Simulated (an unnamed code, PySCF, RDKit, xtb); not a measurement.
# Isomers of C5H6O2Si, a sample narrowed down, part 2 of 2

A sample of isomers of C5H6O2Si is drawn. Aim: find which of them has the lowest free energy at 298.15 K, then its properties. The sample is small against all isomers, and the most stable one of this formula need not be in it.

xtb, the unnamed code and PySCF; isolated molecules. Earlier steps stand in the parts before.

### 11 c842a at CCSD(T)/def2-SVP

input.yaml

```yaml
crystal:
  periodic: [false, false, false]
  atoms:
    - {symbol: C, position_ang: [-1.382489, 2.150635, 0.686197]}
    - {symbol: C, position_ang: [-0.518282, 1.256520, 1.083225]}
    - {symbol: C, position_ang: [0.357613, 0.356893, 1.490045]}
    - {symbol: C, position_ang: [0.822749, -0.839616, 0.670611]}
    - {symbol: C, position_ang: [0.968875, 0.493670, 2.865487]}
    - {symbol: O, position_ang: [1.875221, -0.506438, 3.102093]}
    - {symbol: O, position_ang: [0.728106, 1.344115, 3.674404]}
    - {symbol: Si, position_ang: [2.098139, -1.617548, 1.831556]}
    - {symbol: H, position_ang: [-2.455084, 2.029098, 0.879342]}
    - {symbol: H, position_ang: [-1.061091, 3.058761, 0.162238]}
    - {symbol: H, position_ang: [1.250937, -0.528425, -0.296231]}
    - {symbol: H, position_ang: [-0.013561, -1.523081, 0.447217]}
    - {symbol: H, position_ang: [1.770262, -2.989903, 2.299947]}
    - {symbol: H, position_ang: [3.504054, -1.559390, 1.350409]}
basis:
  gaussian:
    orbitals: def2-SVP
correlation:
  method: ccsd_t
  frozen_orbitals: {H: 0, O: 1, C: 1, Si: 5}
```

The run is started by

```
$ dft run input.yaml --threads 4 --pin off --max-ram 7830MiB --events-out events.jsonl --progress --plain --runs-dir runs
```

Standard output, shortened:

```text
Warning: RAYON_NUM_THREADS=4 ignored (pool sized by the plan → 4); use --threads N
Functional definition: HF
  name "HF"
[...]
1462 factors; integrals over basis functions are off by at most 1.2e-3 eV
[...]
mean field -17173.95405249 eV, -631.1311705049 hartree, gradient 1.1e-6 eV, S^2 0.000000; 0 other end points of the search recorded, 0 dependent functions left out; unrestricted orbitals would lower it
12 core orbitals not correlated: weight in the atoms' cores, before any rotation towards them, 1.000 or more for the frozen orbitals, at most 0.000 for the correlated occupied ones
reference -17173.95405249 eV, -631.1311705049 hartree; 21, 21 occupied and 113, 113 virtual orbitals, 1462 factors
second order -29.80804524 eV of doubles, -0.00000000 eV of singles
cycle   1  -30.09357764 eV  change   -2.9e-1 eV  update   1.5e-1
[...]
cycle  10  -31.23667924 eV  change   -3.4e-5 eV  update   2.1e-5
perturbative correction -1.18600332 eV, -0.0435848179 hartree
Total energy: -17206.37673505 eV, -632.3226821120 hartree
```

Wall time 34 s (4 threads of Arm Neoverse V1, shared host); peak memory 1.3 GiB.

For c219a, c842a, c028a the log finds that unrestricted Hartree-Fock orbitals lie lower, a sign to watch the closed-shell reference there.

### 12 The ranking

Energies in kcal/mol from c219a; G adds the thermal terms to the CCSD(T)/def2-SVP + MP2/def2-TZVPP - MP2/def2-SVP energy. The columns left of the relaxed level are at the tight-binding geometries.

| label | SMILES | spin | GFN2-xTB | HF/STO-3G | r2SCAN-D4/def2-SVP | r2SCAN-D4/def2-SVP, relaxed | HF/def2-SVP | MP2/def2-SVP | CCSD(T)/def2-SVP + MP2/def2-TZVPP - MP2/def2-SVP | G | share at equilibrium | T1 |
| --- | --- | --- | --- | --- | --- | --- | --- | --- | --- | --- | --- | --- |
| c219a | O=CC1=C[Si@H](O)C=C1 | singlet | 0.0 | 0.0 | 0.0 | 0.0 | 0.0 | 0.0 | 0.0 | 0.0 | 100.0 % | 0.015 |
| c842a | C=C=C1C[SiH2]OC1=O | singlet | -22.4 | -7.6 | 5.2 | 4.5 | 8.5 | 9.9 | 13.3 | 12.6 | < 0.1 % | 0.015 |
| c028a | O=C1C=CC(=O)C1[SiH3] | singlet | -3.1 | -10.5 | 11.7 | 12.6 | 15.3 | 15.6 | 23.9 | 21.7 | < 0.1 % | 0.016 |

Lowest found: c219a, `O=CC1=C[Si@H](O)C=C1`, a singlet. Bond lengths: C1–C2 1.479 Å, C2–C3 1.360 Å, C2–C5 1.491 Å, C4–C5 1.352 Å, C1–O6 1.212 Å, C3–Si8 1.890 Å, C4–Si8 1.878 Å, O7–Si8 1.666 Å, C1–H9 1.123 Å, C3–H10 1.095 Å, Si8–H11 1.487 Å, O7–H12 0.965 Å, C4–H13 1.094 Å, C5–H14 1.096 Å. Some angles: C1–C2–C3 123.1°, C1–C2–C5 120.0°, C3–C2–C5 116.9°, C2–C1–O6 123.8°, C2–C3–Si8 106.7°, C2–C5–C4 116.6°, C5–C4–Si8 107.5°, C3–Si8–C4 92.1°, C3–Si8–O7 116.6°, C4–Si8–O7 117.7°.

```xyz
14

C    -0.5270   -1.0355   -0.4617
C     0.0681   -0.3475    0.7050
C     0.6556    0.8767    0.6253
C     0.6179   -0.3153    3.0616
C     0.0459   -0.9995    2.0452
O    -1.0513   -2.1269   -0.4061
O     2.8051    1.7313    2.5786
Si    1.2002    1.3331    2.3763
H    -0.4547   -0.4638   -1.4258
H     0.7073    1.4203   -0.3242
H     0.4511    2.5056    2.9022
H     3.4490    1.0545    2.3373
H     0.6386   -0.7097    4.0816
H    -0.4311   -1.9828    2.1302
```

### 13 Density, orbitals and dipole (PBE0/def2-SVPD)

input.yaml

```yaml
crystal:
  periodic: [false, false, false]
  atoms:
    - {symbol: C, position_ang: [-0.526983, -1.035541, -0.461662]}
    - {symbol: C, position_ang: [0.068061, -0.347467, 0.705015]}
    - {symbol: C, position_ang: [0.655615, 0.876742, 0.625258]}
    - {symbol: C, position_ang: [0.617887, -0.315321, 3.061599]}
    - {symbol: C, position_ang: [0.045923, -0.999533, 2.045246]}
    - {symbol: O, position_ang: [-1.051288, -2.126897, -0.406095]}
    - {symbol: O, position_ang: [2.805079, 1.731333, 2.578573]}
    - {symbol: Si, position_ang: [1.200214, 1.333136, 2.376276]}
    - {symbol: H, position_ang: [-0.454673, -0.463790, -1.425838]}
    - {symbol: H, position_ang: [0.707296, 1.420305, -0.324248]}
    - {symbol: H, position_ang: [0.451081, 2.505634, 2.902177]}
    - {symbol: H, position_ang: [3.449001, 1.054487, 2.337321]}
    - {symbol: H, position_ang: [0.638616, -0.709687, 4.081633]}
    - {symbol: H, position_ang: [-0.431107, -1.982770, 2.130241]}
basis:
  gaussian:
    orbitals: def2-SVPD
output: {forces: true, orbitals: {seedname: orbitals}}
hamiltonian:
  xc: {name: PBE0}
```

The run is started by

```
$ dft run input.yaml --threads 4 --pin off --max-ram 7830MiB --events-out events.jsonl --progress --plain --runs-dir runs
```

Standard output, shortened:

```text
Warning: RAYON_NUM_THREADS=4 ignored (pool sized by the plan → 4); use --threads N
Functional definition: PBE0
  name "PBE0"
[...]
1844 factors; their error is unknown
[...]
mean field -17231.58604520 eV, -633.2491071725 hartree, gradient 1.9e-5 eV, S^2 0.000000; 0 other end points of the search recorded, 0 dependent functions left out
[...]
reference -17231.58609053 eV, -633.2491088384 hartree; 33, 33 occupied and 185, 185 virtual orbitals, 1844 factors
Total energy: -17231.58609053 eV, -633.2491088384 hartree
Atom 0 at    -0.526983    -1.035541    -0.461662 Å, force    -0.080769    -0.103973    -0.097841 eV/Å
Atom 1 at     0.068061    -0.347467     0.705015 Å, force     0.102613     0.171925     0.049067 eV/Å
Atom 2 at     0.655615     0.876742     0.625258 Å, force    -0.137025    -0.297051    -0.098497 eV/Å
Atom 3 at     0.617887    -0.315321     3.061599 Å, force    -0.102680    -0.169585    -0.156154 eV/Å
Atom 4 at     0.045923    -0.999533     2.045246 Å, force     0.102784     0.137337     0.170763 eV/Å
Atom 5 at    -1.051288    -2.126897    -0.406095 Å, force     0.169095     0.367360    -0.055409 eV/Å
Atom 6 at     2.805079     1.731333     2.578573 Å, force     0.294472    -0.199346    -0.078687 eV/Å
Atom 7 at     1.200214     1.333136     2.376276 Å, force    -0.273746    -0.056982     0.006074 eV/Å
Atom 8 at    -0.454673    -0.463790    -1.425838 Å, force    -0.045849    -0.155679     0.146274 eV/Å
Atom 9 at     0.707296     1.420305    -0.324248 Å, force     0.006208    -0.039209     0.118050 eV/Å
Atom 10 at     0.451081     2.505634     2.902177 Å, force    -0.002791     0.000889    -0.000744 eV/Å
Atom 11 at     3.449001     1.054487     2.337321 Å, force    -0.091975     0.192351     0.073428 eV/Å
Atom 12 at     0.638616    -0.709687     4.081633 Å, force     0.005757     0.053299    -0.103512 eV/Å
Atom 13 at    -0.431107    -1.982770     2.130241 Å, force     0.053906     0.098664     0.027187 eV/Å
Dipole moment:     0.308231     0.223193     0.036135 e Å
```

Run time: 6.6 s. Hardware: 4 threads of Arm Neoverse V1, shared host; peak memory 0.74 GiB.

### 14 Electronic excitations (TD-PBE0/def2-SVPD)

An in-house driver calls PySCF's response routines at TD-PBE0/def2-SVPD; it has no typed input.

Standard output:

```text
coarse grid: 12952 points
cycle   1  E = -632.9610645155  dE =  1.158e+00  |g| = 9.634e-01  |ddm| = 6.933e+00
cycle   2  E = -632.3943152979  dE =  5.667e-01  |g| = 1.927e+00  |ddm| = 4.572e+00
cycle   3  E = -633.1375446920  dE = -7.432e-01  |g| = 2.431e-01  |ddm| = 3.493e+00
cycle   4  E = -633.1494655044  dE = -1.192e-02  |g| = 1.067e-01  |ddm| = 5.166e-01
cycle   5  E = -633.1516614488  dE = -2.196e-03  |g| = 3.521e-02  |ddm| = 1.907e-01
cycle   6  E = -633.1519749113  dE = -3.135e-04  |g| = 8.978e-03  |ddm| = 8.712e-02
cycle   7  E = -633.1519931230  dE = -1.821e-05  |g| = 3.551e-03  |ddm| = 2.101e-02
cycle   8  E = -633.1519956481  dE = -2.525e-06  |g| = 1.124e-03  |ddm| = 6.391e-03
final grid: 122616 points
cycle   9  E = -633.2491162827  dE = -6.854e-06  |g| = 1.232e-02  |ddm| = 1.260e-01
cycle  10  E = -633.2490203271  dE =  9.596e-05  |g| = 2.476e-02  |ddm| = 4.900e-02
cycle  11  E = -633.2491479286  dE = -1.276e-04  |g| = 2.328e-03  |ddm| = 3.434e-02
cycle  12  E = -633.2491491984  dE = -1.270e-06  |g| = 3.847e-04  |ddm| = 4.070e-03
cycle  13  E = -633.2491492257  dE = -2.722e-08  |g| = 1.244e-04  |ddm| = 7.997e-04
cycle  14  E = -633.2491492291  dE = -3.467e-09  |g| = 3.649e-05  |ddm| = 3.402e-04
cycle  15  E = -633.2491492294  dE = -2.956e-10  |g| = 1.594e-05  |ddm| = 1.028e-04
converged SCF energy = -633.2491492294

Static polarisability (au): isotropic 89.059, principal 61.041 86.411 119.724

Singlet excitations
state   eV       nm        f      main configurations
  1   3.3097    374.6   0.00077   H-1->L 0.91
  2   3.7638    329.4   0.02516   H->L 0.95
  3   4.7484    261.1   0.00292   H-2->L 0.94
  4   5.0952    243.3   0.00172   H-1->L+1 0.75, H-3->L 0.12
  5   5.3798    230.5   0.02661   H->L+1 0.65, H-3->L 0.29
  6   5.5595    223.0   0.04300   H-3->L 0.43, H-4->L 0.24, H->L+1 0.17
  7   6.3389    195.6   0.48645   H-4->L 0.61, H->L+1 0.13, H-3->L 0.12
  8   6.5956    188.0   0.00533   H-5->L 0.65, H-2->L+1 0.24, H-6->L 0.09

Triplet excitations (Tamm-Dancoff, eV): 2.2961 2.8263 3.9387
```

The roots found:

| excited state | energy (eV) | strength |
| --- | --- | --- |
| 1 | 3.310 | 0.0008 |
| 2 | 3.764 | 0.0252 |
| 3 | 4.748 | 0.0029 |
| 4 | 5.095 | 0.0017 |
| 5 | 5.380 | 0.0266 |
| 6 | 5.559 | 0.0430 |
| 7 | 6.339 | 0.4864 |
| 8 | 6.596 | 0.0053 |

### 15 NMR shieldings (GIAO PBE0/pcSseg-1)

An in-house driver calls PySCF's response routines at GIAO PBE0/pcSseg-1; it has no typed input.

Standard output:

```text
coarse grid: 12952 points
cycle   1  E = -633.2566493868  dE =  1.223e+00  |g| = 1.013e+00  |ddm| = 3.642e+00
cycle   2  E = -632.6970385538  dE =  5.596e-01  |g| = 1.961e+00  |ddm| = 3.099e+00
cycle   3  E = -633.4391983880  dE = -7.422e-01  |g| = 2.668e-01  |ddm| = 2.537e+00
cycle   4  E = -633.4532962370  dE = -1.410e-02  |g| = 1.073e-01  |ddm| = 3.404e-01
cycle   5  E = -633.4553315834  dE = -2.035e-03  |g| = 3.632e-02  |ddm| = 1.250e-01
cycle   6  E = -633.4556413599  dE = -3.098e-04  |g| = 9.895e-03  |ddm| = 4.399e-02
cycle   7  E = -633.4556630823  dE = -2.172e-05  |g| = 3.928e-03  |ddm| = 1.146e-02
cycle   8  E = -633.4556661334  dE = -3.051e-06  |g| = 1.171e-03  |ddm| = 3.676e-03
final grid: 122616 points
cycle   9  E = -633.5234057921  dE = -3.440e-06  |g| = 1.330e-02  |ddm| = 2.819e-02
cycle  10  E = -633.5233016712  dE =  1.041e-04  |g| = 2.653e-02  |ddm| = 3.564e-02
cycle  11  E = -633.5234402859  dE = -1.386e-04  |g| = 2.507e-03  |ddm| = 2.572e-02
cycle  12  E = -633.5234416589  dE = -1.373e-06  |g| = 4.236e-04  |ddm| = 2.530e-03
cycle  13  E = -633.5234416879  dE = -2.902e-08  |g| = 1.473e-04  |ddm| = 3.822e-04
cycle  14  E = -633.5234416926  dE = -4.734e-09  |g| = 3.720e-05  |ddm| = 1.608e-04
cycle  15  E = -633.5234416929  dE = -2.644e-10  |g| = 1.811e-05  |ddm| = 4.930e-05
converged SCF energy = -633.5234416929

GIAO shielding tensors (ppm)
atom      isotropic    diamagn.    paramagn.     s11        s22        s33       span
  0 C       -9.456     247.711    -257.166    -97.753    -12.465     81.851    179.604
  1 C       19.402     265.610    -246.208    -96.818     29.445    125.580    222.397
  2 C       31.122     257.657    -226.535    -87.342      6.347    174.363    261.705
  3 C       49.157     265.555    -216.398    -63.257     38.589    172.137    235.394
  4 C       28.555     249.841    -221.286   -102.425     33.721    154.369    256.795
  5 O     -368.313     398.101    -766.414  -1038.877   -426.732    360.669   1399.546
  6 O      313.305     384.289     -70.984    278.755    308.300    352.858     74.102
  7 Si     355.200     879.346    -524.145    304.702    365.681    395.218     90.517
  8 H       21.544      30.515      -8.971     19.840     21.361     23.430      3.589
  9 H       24.451      33.454      -9.003     20.877     25.774     26.702      5.825
 10 H       26.033      27.483      -1.450     23.165     23.886     31.048      7.883
 11 H       30.235      30.389      -0.154     22.188     25.530     42.987     20.799
 12 H       25.008      28.631      -3.623     22.838     25.594     26.591      3.753
 13 H       23.586      31.484      -7.898     20.787     22.053     27.918      7.131
```

Isotropic shieldings, averaged over atoms that the bond graph makes equivalent (absolute, not shifts):

| atoms | shielding (ppm) |
| --- | --- |
| C1 | -9.5 |
| C2 | 19.4 |
| C3 | 31.1 |
| C4 | 49.2 |
| C5 | 28.6 |
| O6 | -368.3 |
| O7 | 313.3 |
| Si8 | 355.2 |
| H9 | 21.54 |
| H10 | 24.45 |
| H11 | 26.03 |
| H12 | 30.23 |
| H13 | 25.01 |
| H14 | 23.59 |

### 16 The cation at the same geometry (PBE0/def2-SVPD)

input.yaml

```yaml
crystal:
  periodic: [false, false, false]
  atoms:
    - symbol: C
      position_ang: [-0.526983, -1.035541, -0.461662]
    - symbol: C
      position_ang: [0.068061, -0.347467, 0.705015]
    - symbol: C
      position_ang: [0.655615, 0.876742, 0.625258]
    - symbol: C
      position_ang: [0.617887, -0.315321, 3.061599]
    - symbol: C
      position_ang: [0.045923, -0.999533, 2.045246]
    - symbol: O
      position_ang: [-1.051288, -2.126897, -0.406095]
    - symbol: O
      position_ang: [2.805079, 1.731333, 2.578573]
    - symbol: Si
      position_ang: [1.200214, 1.333136, 2.376276]
    - symbol: H
      position_ang: [-0.454673, -0.463790, -1.425838]
    - symbol: H
      position_ang: [0.707296, 1.420305, -0.324248]
    - symbol: H
      position_ang: [0.451081, 2.505634, 2.902177]
    - symbol: H
      position_ang: [3.449001, 1.054487, 2.337321]
    - symbol: H
      position_ang: [0.638616, -0.709687, 4.081633]
    - symbol: H
      position_ang: [-0.431107, -1.982770, 2.130241]
basis:
  gaussian:
    orbitals: def2-SVPD
total_charge: 1
magnetization:
  spin_polarized: true
  initial_magnetization: 1
hamiltonian:
  xc: {name: PBE0}
```

The run is started by

```
$ dft run input.yaml --threads 4 --pin off --max-ram 7830MiB --events-out events.jsonl --progress --plain --runs-dir runs
```

Standard output:

```text
Warning: RAYON_NUM_THREADS=4 ignored (pool sized by the plan → 4); use --threads N
[... 2 set-up lines as earlier in the session ...]
  parameter a = 0.25
  parameter kappa = 0.804
  parameter beta = 0.06672455060314922
  exchange = (1 - a)*pbe_x(kappa = kappa, mu = beta*pi^2/3) + a*exact_x
  correlation = pbe_c(beta = beta)
1844 factors; their error is unknown
mean field evaluation 1: about -17206.8183 eV, gradient 6.1e1 eV
mean field evaluation 2: about -17171.7684 eV, gradient 1.1e2 eV
mean field evaluation 4: about -17221.8091 eV, gradient 9.3e0 eV
mean field evaluation 8: about -17222.2881 eV, gradient 1.1e0 eV
mean field evaluation 16: about -17222.3464 eV, gradient 2.6e-1 eV
mean field evaluation 32: about -17222.3471 eV, gradient 2.1e-4 eV
mean field -17222.34706966 eV, -632.9095810838 hartree, gradient 5.5e-6 eV, S^2 0.768787; 3 other end points of the search recorded, 0 dependent functions left out
reference -17222.34711662 eV, -632.9095828098 hartree; 33, 32 occupied and 185, 186 virtual orbitals, 1844 factors
Total energy: -17222.34711662 eV, -632.9095828098 hartree
```

Run time: 30 s. Hardware: 4 threads of Arm Neoverse V1, shared host; peak memory 1.4 GiB.

Difference from the parent: 9.24 eV.

### 17 The anion at the same geometry (PBE0/def2-SVPD)

input.yaml, as its differences from that of step 16:

```diff
@@ -32,9 +32,6 @@
 basis:
-  gaussian:
-    orbitals: def2-SVPD
-total_charge: 1
-magnetization:
-  spin_polarized: true
-  initial_magnetization: 1
-hamiltonian:
-  xc: {name: PBE0}
+  gaussian: {orbitals: def2-SVPD}
+total_charge: -1
+scf: {lower_state_search: "off"}
+hamiltonian: {xc: pbe0}
+magnetization: {spin_polarized: true, initial_magnetization: 1}
```

The run is started by

```
$ dft run input.yaml --threads 4 --pin off --max-ram 7830MiB --events-out events.jsonl --progress --plain --runs-dir runs
```

Standard output, shortened:

```text
Warning: RAYON_NUM_THREADS=4 ignored (pool sized by the plan → 4); use --threads N
[... 2 set-up lines as earlier in the session ...]
[...]
1844 factors; their error is unknown
[...]
mean field -17232.64387653 eV, -633.2879817568 hartree, gradient 5.1e-6 eV, S^2 0.755292; 0 other end points of the search recorded, 0 dependent functions left out
reference -17232.64392389 eV, -633.2879834975 hartree; 34, 33 occupied and 184, 185 virtual orbitals, 1844 factors
Total energy: -17232.64392389 eV, -633.2879834975 hartree
Checks for a lower state left out: stability, starts, cluster_reference, orbital_swaps, neighbouring_geometries, increment
```

Wall time 6.9 s (4 threads of Arm Neoverse V1, shared host); peak memory 0.83 GiB.

Parent less the species with the added electron: 1.06 eV.

### 18 The triplet at the same geometry (PBE0/def2-SVPD)

input.yaml

```yaml
crystal:
  periodic: [false, false, false]
  atoms:
    - {symbol: C, position_ang: [-0.526983, -1.035541, -0.461662]}
    - {symbol: C, position_ang: [0.068061, -0.347467, 0.705015]}
    - {symbol: C, position_ang: [0.655615, 0.876742, 0.625258]}
    - {symbol: C, position_ang: [0.617887, -0.315321, 3.061599]}
    - {symbol: C, position_ang: [0.045923, -0.999533, 2.045246]}
    - {symbol: O, position_ang: [-1.051288, -2.126897, -0.406095]}
    - {symbol: O, position_ang: [2.805079, 1.731333, 2.578573]}
    - {symbol: Si, position_ang: [1.200214, 1.333136, 2.376276]}
    - {symbol: H, position_ang: [-0.454673, -0.463790, -1.425838]}
    - {symbol: H, position_ang: [0.707296, 1.420305, -0.324248]}
    - {symbol: H, position_ang: [0.451081, 2.505634, 2.902177]}
    - {symbol: H, position_ang: [3.449001, 1.054487, 2.337321]}
    - {symbol: H, position_ang: [0.638616, -0.709687, 4.081633]}
    - {symbol: H, position_ang: [-0.431107, -1.982770, 2.130241]}
basis:
  gaussian: {orbitals: def2-SVPD}
magnetization: {spin_polarized: true, initial_magnetization: 2}
hamiltonian: {xc: pbe0}
```

The run is started by

```
$ dft run input.yaml --threads 4 --pin off --max-ram 7830MiB --events-out events.jsonl --progress --plain --runs-dir runs
```

Standard output, shortened:

```text
Warning: RAYON_NUM_THREADS=4 ignored (pool sized by the plan → 4); use --threads N
[... 7 set-up lines as earlier in the session ...]
1844 factors; their error is unknown
mean field evaluation 1: about -17218.9906 eV, gradient 5.0e1 eV
mean field evaluation 2: about -17191.9572 eV, gradient 9.1e1 eV
mean field evaluation 4: about -17228.9650 eV, gradient 6.0e0 eV
mean field evaluation 8: about -17229.1890 eV, gradient 3.4e-1 eV
mean field evaluation 16: about -17229.2276 eV, gradient 1.1e-2 eV
mean field evaluation 32: about -17229.2276 eV, gradient 3.4e-5 eV
mean field -17229.22760290 eV, -633.1624360165 hartree, gradient 3.4e-5 eV, S^2 2.017723; 2 other end points of the search recorded, 0 dependent functions left out
reference -17229.22764858 eV, -633.1624376952 hartree; 34, 32 occupied and 184, 186 virtual orbitals, 1844 factors
Total energy: -17229.22764858 eV, -633.1624376952 hartree
```

Run time: 14 s. Hardware: 4 threads of Arm Neoverse V1, shared host; peak memory 0.93 GiB.

It lies 2.36 eV above the singlet.

### 19 What came out

The summary covers parts 1 to 2.

| quantity | value |
| --- | --- |
| lowest structure found | O=CC1=C[Si@H](O)C=C1, singlet |
| next finalist | C=C=C1C[SiH2]OC1=O, singlet, 12.6 kcal/mol higher in G |
| share at equilibrium, among the finalists | 100.0 % |
| funnel | 18 starts, 17 minima at GFN2-xTB, 6 screening runs, 3 relaxed, 3 ranked |
| dipole moment (PBE0/def2-SVPD) | 1.84 D |
| HOMO energy (PBE0/def2-SVPD) | -7.41 eV |
| LUMO energy (PBE0/def2-SVPD) | -2.77 eV |
| HOMO–LUMO gap (PBE0/def2-SVPD) | 4.64 eV |
| lowest excitation (TD-PBE0/def2-SVPD) | 3.31 eV (f = 0.001) |
| strongest of the states computed, same level | 6.34 eV (f = 0.486) |
| lowest triplet excitation, same level, Tamm-Dancoff | 2.30 eV |
| vertical ionisation energy | 9.24 eV |
| vertical electron affinity | 1.06 eV |
| vertical triplet less singlet | +2.36 eV |

The lowest structure found is `O=CC1=C[Si@H](O)C=C1`. The margin of 12.6 kcal/mol over the next finalist is beyond the usual error of the last level; it says nothing of structures that weren't ranked. r2SCAN-D4/def2-SVP, r2SCAN-D4/def2-SVP, relaxed, HF/def2-SVP and MP2/def2-SVP already put its bonding pattern lowest among the structures in one piece; GFN2-xTB favours the singlet C=C=C1C[SiH2]OC1=O; HF/STO-3G favours the singlet O=C1C=CC(=O)C1[SiH3]. Lowest found is not proven lowest: the search is finite, and each finalist counts with one conformer. Patterns outside the rules of the enumeration were met only by chance.
